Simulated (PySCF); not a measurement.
# Si₄NH₁₁: NMR shifts, electronic excitations and K edges in gas and solvents

Aim: compute the NMR shifts, electronic excitations and K edges of Si₄NH₁₁ (`[SiH3][SiH2]N([SiH3])[SiH3]`), and see what a dielectric continuum does where one was used.

Programs: PySCF 2.14.0, with density-fitted response routines of our own. Each step states its level of theory. These are calculated values for one molecule, in the gas phase or a continuum, unless marked as measured. Atoms count from 0, in the outputs and in this text.

### 1 Starting geometry

16 atoms, charge 0, multiplicity 1; geometry from: GFN2-xTB.

Bonds of the start (Å): Si0–Si1 2.30, Si1–N2 1.76, N2–Si3 1.74, N2–Si4 1.74, Si0–H5 1.47, Si0–H6 1.47, Si0–H7 1.47, Si1–H8 1.47, Si1–H9 1.47, Si3–H10 1.46, Si3–H11 1.46, Si3–H12 1.47, Si4–H13 1.47, Si4–H14 1.46, Si4–H15 1.46.

### 2 Optimising the geometry at PBE0-D3(BJ)/def2-SVP

Job settings and geometry (Å):

```
{"job": {"xc": "PBE0", "basis": "def2-SVP", "d3": "d3bj", "grid": 1, "kind": "geom"}, "charge": 0, "multiplicity": 1}
Si     2.446674    -0.334413     0.468327
Si     0.701807    -0.608012    -1.011463
N     -0.793805     0.023370    -0.344068
Si    -1.718358    -0.955999     0.758314
Si    -1.117905     1.730640    -0.441343
H      3.698821    -0.863514    -0.086063
H      2.260252    -1.022806     1.753066
H      2.727930     1.065482     0.815187
H      0.410000    -2.008933    -1.349485
H      0.878543     0.095169    -2.290716
H     -3.104483    -0.499120     0.712079
H     -1.605735    -2.342310     0.310311
H     -1.183126    -0.828206     2.119580
H     -0.448038     2.436658     0.658239
H     -0.596563     2.201316    -1.722817
H     -2.563611     1.919621    -0.360560
```

Output:

```text
step   0  E = -1218.41058654  max force = 0.016067
step   1  E = -1218.41765323  max force = 0.005312
step   2  E = -1218.41818460  max force = 0.002285
step   3  E = -1218.41821649  max force = 0.000430
step   4  E = -1218.41822080  max force = 0.000231
optimisation converged
```

It took 1.9 min on 1 thread, shared host.

The steps of the relaxation:

```
step  energy from step 0 (eV)  largest force component (eV/Å)
   0                   0.0000                          0.8262
   1                  -0.1923                          0.2732
   2                  -0.2068                          0.1175
   3                  -0.2076                          0.0221
   4                  -0.2077                          0.0119
```

Distances of close pairs at the start and the end, largest changes first:

```
   bond  before (Å)  after (Å)  change (Å)
Si0–Si1       2.304      2.350      +0.046
Si3–H10       1.460      1.493      +0.033
Si4–H15       1.460      1.493      +0.033
Si4–H14       1.461      1.493      +0.032
Si3–H11       1.461      1.493      +0.032
Si3–H12       1.468      1.497      +0.029
Si4–H13       1.468      1.497      +0.029
 Si0–H5       1.468      1.497      +0.029
```

The end geometry stands in the next job.

```
                         at the end point                value
  point group (found at 0.08 Å tolerance)                   Cs
rotational constants (GHz, main isotopes)  2.278, 1.145, 0.936
                        dipole moment (D)                 0.32
```

### 3 Nuclear shieldings: PBE0/pcSseg-1 in cyclohexane

Job settings and geometry (Å):

```
{"job": {"kind": "nmr", "xc": "PBE0", "basis": "pcSseg-1", "solvent": "cyclohexane", "pop": true}, "charge": 0, "multiplicity": 1}
Si     2.790480    -0.188014     0.486161
Si     0.930138    -0.413836    -0.931672
N     -0.517670     0.249095    -0.172210
Si    -1.461356    -0.749100     0.923836
Si    -0.840849     1.973053    -0.283401
H      4.029448    -0.747835    -0.139456
H      2.535472    -0.907604     1.773584
H      3.019734     1.258602     0.794583
H      0.696789    -1.860479    -1.231954
H      1.181640     0.320019    -2.210768
H     -2.878777    -0.279856     0.908860
H     -1.378497    -2.168638     0.469141
H     -0.962242    -0.679625     2.333420
H     -0.175792     2.750541     0.809418
H     -0.324656     2.473178    -1.591991
H     -2.313628     2.198063    -0.184720
```

With the program's defaults for keys left out, this is: GIAO PBE0/pcSseg-1 NMR shielding, non-relativistic, IEF-PCM cyclohexane.

Output:

```text
coarse grid: 14384 points
cycle   1  E = -1218.7012264044  dE = -1.707e-01  |g| = 4.323e-01  |ddm| = 3.511e+00
cycle   2  E = -1218.6403721889  dE =  6.085e-02  |g| = 6.680e-01  |ddm| = 8.735e-01
cycle   3  E = -1218.7383548442  dE = -9.798e-02  |g| = 6.948e-02  |ddm| = 6.306e-01
cycle   4  E = -1218.7395068813  dE = -1.152e-03  |g| = 1.303e-02  |ddm| = 9.523e-02
cycle   5  E = -1218.7395491627  dE = -4.228e-05  |g| = 2.091e-03  |ddm| = 2.154e-02
cycle   6  E = -1218.7395504281  dE = -1.265e-06  |g| = 5.216e-04  |ddm| = 3.529e-03
final grid: 117792 points
cycle   7  E = -1218.7638615130  dE = -9.214e-06  |g| = 4.568e-03  |ddm| = 1.374e-02
cycle   8  E = -1218.7638533917  dE =  8.121e-06  |g| = 7.554e-03  |ddm| = 9.665e-03
cycle   9  E = -1218.7638657081  dE = -1.232e-05  |g| = 3.587e-04  |ddm| = 6.227e-03
cycle  10  E = -1218.7638657270  dE = -1.888e-08  |g| = 5.619e-05  |ddm| = 3.727e-04
cycle  11  E = -1218.7638657277  dE = -7.335e-10  |g| = 1.691e-05  |ddm| = 8.624e-05
converged SCF energy = -1218.7638657277

GIAO shielding tensors (ppm)
atom      isotropic    diamagn.    paramagn.     s11        s22        s33       span
  0 Si     464.193     880.641    -416.448    460.312    464.402    467.864      7.552
  1 Si     379.169     880.513    -501.344    326.719    339.366    471.422    144.704
  2 N      272.627     332.463     -59.837    257.929    277.100    282.851     24.922
  3 Si     391.212     880.029    -488.817    340.437    356.523    476.676    136.239
  4 Si     391.253     879.670    -488.417    340.729    356.385    476.646    135.917
  5 H       27.961      28.470      -0.509     24.974     25.199     33.710      8.737
  6 H       27.679      29.450      -1.771     24.348     26.435     32.255      7.908
  7 H       27.672      29.346      -1.674     24.333     26.441     32.241      7.909
  8 H       26.041      29.980      -3.939     22.439     25.165     30.519      8.079
  9 H       26.040      29.930      -3.890     22.439     25.158     30.524      8.085
 10 H       26.496      29.310      -2.815     22.986     24.913     31.588      8.601
 11 H       26.478      29.606      -3.128     23.182     25.068     31.186      8.004
 12 H       26.511      29.722      -3.211     22.937     24.753     31.842      8.905
 13 H       26.511      29.392      -2.882     22.941     24.763     31.829      8.888
 14 H       26.477      29.203      -2.726     23.188     25.064     31.180      7.992
 15 H       26.496      28.987      -2.491     22.986     24.916     31.586      8.600
```

Wall time 59 s (1 thread, shared host).

The references, computed at this level on geometries of the same kind, shield at (ppm): ¹H TMS 31.26, ²⁹Si TMS 351.9, ¹⁵N NH3 266.9. Their shielding less the atom's gives the shift. The references are single molecules in the same continuum, so shifts against H2O, NH3, PH3, H3PO4 or CFCl3 are not on the usual liquid scales and can be off by tens of ppm. Atoms listed in one row are averaged.

```
                       atoms                            environment  σ (ppm)  δ (ppm)
                      H8, H9  hydrogen on a silicon bonded to N, Si    26.04     5.22
H10, H11, H12, H13, H14, H15      hydrogen on a silicon bonded to N    26.49     4.76
                  H5, H6, H7     hydrogen on a silicon bonded to Si    27.77     3.49
                         Si1           silicon bonded to N, Si, 2 H    379.2    -27.2
                    Si3, Si4               silicon bonded to N, 3 H    391.2    -39.3
                         Si0              silicon bonded to Si, 3 H    464.2   -112.3
                          N2                nitrogen bonded to 3 Si    272.6     -5.7
```

Charges from the same density, by scheme (e):

```
   atoms  Mulliken    IAO  Hirshfeld  ESP fit
     Si0      0.20   0.24       0.20     0.16
     Si1      0.42   0.59       0.28     0.33
      N2     -1.08  -1.01      -0.34    -0.45
Si3, Si4      0.63   0.71       0.34     0.43
```

Mayer bond orders: Si0–Si1 0.90, Si1–N2 0.85, N2–Si3 0.89, N2–Si4 0.89.

### 4 NMR shieldings: PBE0/pcSseg-1 in dichloromethane

Settings changed since step 3:

```diff
@@ -1,2 +1,2 @@
-{"job": {"kind": "nmr", "xc": "PBE0", "basis": "pcSseg-1", "solvent": "cyclohexane", "pop": true}, "charge": 0, "multiplicity": 1}
+{"job": {"kind": "nmr", "xc": "PBE0", "basis": "pcSseg-1", "solvent": "dichloromethane", "pop": false}, "charge": 0, "multiplicity": 1}
 Si     2.790480    -0.188014     0.486161
```

Method: GIAO PBE0/pcSseg-1 NMR shielding, non-relativistic, IEF-PCM dichloromethane.

Output:

```text
coarse grid: 14384 points
cycle   1  E = -1218.7018484941  dE = -1.711e-01  |g| = 4.311e-01  |ddm| = 3.510e+00
cycle   2  E = -1218.6426471451  dE =  5.920e-02  |g| = 6.623e-01  |ddm| = 8.712e-01
cycle   3  E = -1218.7388359497  dE = -9.619e-02  |g| = 6.729e-02  |ddm| = 6.204e-01
cycle   4  E = -1218.7399020429  dE = -1.066e-03  |g| = 1.224e-02  |ddm| = 8.953e-02
cycle   5  E = -1218.7399370558  dE = -3.501e-05  |g| = 1.843e-03  |ddm| = 1.998e-02
cycle   6  E = -1218.7399379584  dE = -9.027e-07  |g| = 4.705e-04  |ddm| = 3.094e-03
final grid: 117792 points
cycle   7  E = -1218.7642509403  dE = -9.292e-06  |g| = 4.538e-03  |ddm| = 1.376e-02
cycle   8  E = -1218.7642431486  dE =  7.792e-06  |g| = 7.447e-03  |ddm| = 9.505e-03
cycle   9  E = -1218.7642550724  dE = -1.192e-05  |g| = 3.546e-04  |ddm| = 6.073e-03
cycle  10  E = -1218.7642550900  dE = -1.756e-08  |g| = 5.227e-05  |ddm| = 3.372e-04
cycle  11  E = -1218.7642550906  dE = -5.971e-10  |g| = 1.580e-05  |ddm| = 8.228e-05
converged SCF energy = -1218.7642550906

GIAO shielding tensors (ppm)
atom      isotropic    diamagn.    paramagn.     s11        s22        s33       span
  0 Si     463.863     880.632    -416.769    459.979    464.071    467.538      7.558
  1 Si     378.830     880.457    -501.627    326.725    339.159    470.606    143.881
  2 N      272.196     332.498     -60.303    257.557    276.503    282.527     24.970
  3 Si     391.068     879.983    -488.915    340.390    356.570    476.243    135.852
  4 Si     391.104     879.622    -488.518    340.676    356.426    476.212    135.537
  5 H       27.966      28.488      -0.522     24.988     25.208     33.703      8.715
  6 H       27.700      29.495      -1.795     24.381     26.461     32.258      7.877
  7 H       27.691      29.387      -1.696     24.365     26.465     32.243      7.879
  8 H       26.043      29.961      -3.918     22.446     25.167     30.516      8.070
  9 H       26.044      29.911      -3.867     22.447     25.161     30.523      8.076
 10 H       26.504      29.309      -2.805     22.997     24.923     31.592      8.595
 11 H       26.482      29.600      -3.119     23.189     25.071     31.185      7.996
 12 H       26.530      29.742      -3.212     22.959     24.777     31.855      8.897
 13 H       26.530      29.411      -2.881     22.962     24.786     31.841      8.879
 14 H       26.481      29.197      -2.716     23.195     25.068     31.179      7.984
 15 H       26.504      28.985      -2.481     22.996     24.926     31.590      8.593
```

It took 50 s on 1 thread, shared host.

Key values: δ Si1 -27.0, Si3 -39.3, Si0 -112.0, N2 -4.0, H8 5.20, H10 4.74 ppm (means over like atoms).

### 5 TDDFT and polarisability: CAM-B3LYP/def2-SVPD

Settings changed since step 4:

```diff
@@ -1,2 +1,2 @@
-{"job": {"kind": "nmr", "xc": "PBE0", "basis": "pcSseg-1", "solvent": "dichloromethane", "pop": false}, "charge": 0, "multiplicity": 1}
+{"job": {"kind": "uv", "xc": "CAM-B3LYP", "basis": "def2-SVPD", "dynamic": true, "nstates": 6, "ntriplets": 0}, "charge": 0, "multiplicity": 1}
 Si     2.790480    -0.188014     0.486161
```

Method: TDDFT CAM-B3LYP/def2-SVPD, vertical, gas phase, core orbitals frozen in the response.

Output:

```text
coarse grid: 14384 points
cycle   1  E = -1218.7626897078  dE = -2.042e-01  |g| = 4.448e-01  |ddm| = 4.268e+00
cycle   2  E = -1218.7469642098  dE =  1.573e-02  |g| = 5.343e-01  |ddm| = 1.099e+00
cycle   3  E = -1218.8095088181  dE = -6.254e-02  |g| = 6.451e-02  |ddm| = 5.937e-01
cycle   4  E = -1218.8106461184  dE = -1.137e-03  |g| = 1.446e-02  |ddm| = 1.336e-01
cycle   5  E = -1218.8107227902  dE = -7.667e-05  |g| = 1.847e-03  |ddm| = 3.520e-02
cycle   6  E = -1218.8107241070  dE = -1.317e-06  |g| = 4.161e-04  |ddm| = 4.739e-03
final grid: 117792 points
cycle   7  E = -1218.9633959080  dE = -5.108e-06  |g| = 1.624e-03  |ddm| = 2.565e-02
cycle   8  E = -1218.9633954198  dE =  4.883e-07  |g| = 2.250e-03  |ddm| = 4.727e-03
cycle   9  E = -1218.9633965266  dE = -1.107e-06  |g| = 7.024e-05  |ddm| = 2.187e-03
cycle  10  E = -1218.9633965286  dE = -2.085e-09  |g| = 2.560e-05  |ddm| = 2.878e-04
cycle  11  E = -1218.9633965289  dE = -2.572e-10  |g| = 5.727e-06  |ddm| = 7.567e-05
converged SCF energy = -1218.9633965289

Static polarisability (au): isotropic 117.745, principal 108.328 114.806 130.102

Singlet excitations
state   eV       nm        f      main configurations
  1   5.7759    214.7   0.00491   H->L 0.95
  2   6.4962    190.9   0.00225   H->L+3 0.94
  3   6.7203    184.5   0.00787   H->L+1 0.62, H->L+2 0.15, H->L+4 0.13
  4   7.0021    177.1   0.13143   H->L+2 0.64, H->L+1 0.13
  5   7.0253    176.5   0.01716   H->L+5 0.43, H-1->L 0.18, H->L+7 0.12
  6   7.2778    170.4   0.01190   H-1->L 0.29, H->L+4 0.21, H->L+7 0.15
```

Wall time 82 s (1 thread, shared host).

Frontier orbitals and where they lie:

```
orbital      eV                         atoms
 HOMO−3  -10.91  Si3 17 %, Si4 17 %, H10 10 %
 HOMO−2  -10.67    Si1 20 %, H8 12 %, H9 12 %
 HOMO−1  -10.17   Si1 19 %, Si0 18 %, N2 15 %
   HOMO   -8.55   N2 37 %, Si0 16 %, Si1 14 %
   LUMO    0.46  Si1 17 %, Si4 13 %, Si3 13 %
 LUMO+1    1.02  Si0 27 %, Si1 11 %, Si3 11 %
 LUMO+2    1.13  Si0 19 %, Si1 14 %, Si3 12 %
```

With each of the 6 states as a Gaussian band of 0.4 eV half-width at 1/e, the curve within the window shown has maxima at 214 nm (ε 200), 177 nm (ε 6,500) L/(mol cm). Beyond the last state computed it falls off for lack of states. The curve at chosen wavelengths:

```json
{"nm": "164", "ε (L/mol/cm)": "1051"}
{"nm": "167", "ε (L/mol/cm)": "2249"}
{"nm": "170", "ε (L/mol/cm)": "3881"}
{"nm": "173", "ε (L/mol/cm)": "5479"}
{"nm": "176", "ε (L/mol/cm)": "6426"}
{"nm": "179", "ε (L/mol/cm)": "6364"}
{"nm": "182", "ε (L/mol/cm)": "5413"}
{"nm": "185", "ε (L/mol/cm)": "4024"}
{"nm": "188", "ε (L/mol/cm)": "2666"}
{"nm": "191", "ε (L/mol/cm)": "1607"}
{"nm": "194", "ε (L/mol/cm)": "907"}
{"nm": "197", "ε (L/mol/cm)": "502"}
{"nm": "200", "ε (L/mol/cm)": "297"}
{"nm": "203", "ε (L/mol/cm)": "211"}
{"nm": "206", "ε (L/mol/cm)": "188"}
{"nm": "209", "ε (L/mol/cm)": "193"}
{"nm": "212", "ε (L/mol/cm)": "202"}
{"nm": "215", "ε (L/mol/cm)": "204"}
{"nm": "218", "ε (L/mol/cm)": "194"}
{"nm": "221", "ε (L/mol/cm)": "172"}
{"nm": "224", "ε (L/mol/cm)": "143"}
{"nm": "227", "ε (L/mol/cm)": "111"}
{"nm": "230", "ε (L/mol/cm)": "82"}
{"nm": "233", "ε (L/mol/cm)": "57"}
{"nm": "236", "ε (L/mol/cm)": "38"}
{"nm": "239", "ε (L/mol/cm)": "24"}
```

Further results of this job:

```
           property  computed
  dipole moment (D)      0.23
polarisability (Å³)     17.45
 HOMO–LUMO gap (eV)      9.02
      −ε(HOMO) (eV)      8.55
C6 with itself (au)      4661
```

(Continued in part 2 of 2.)
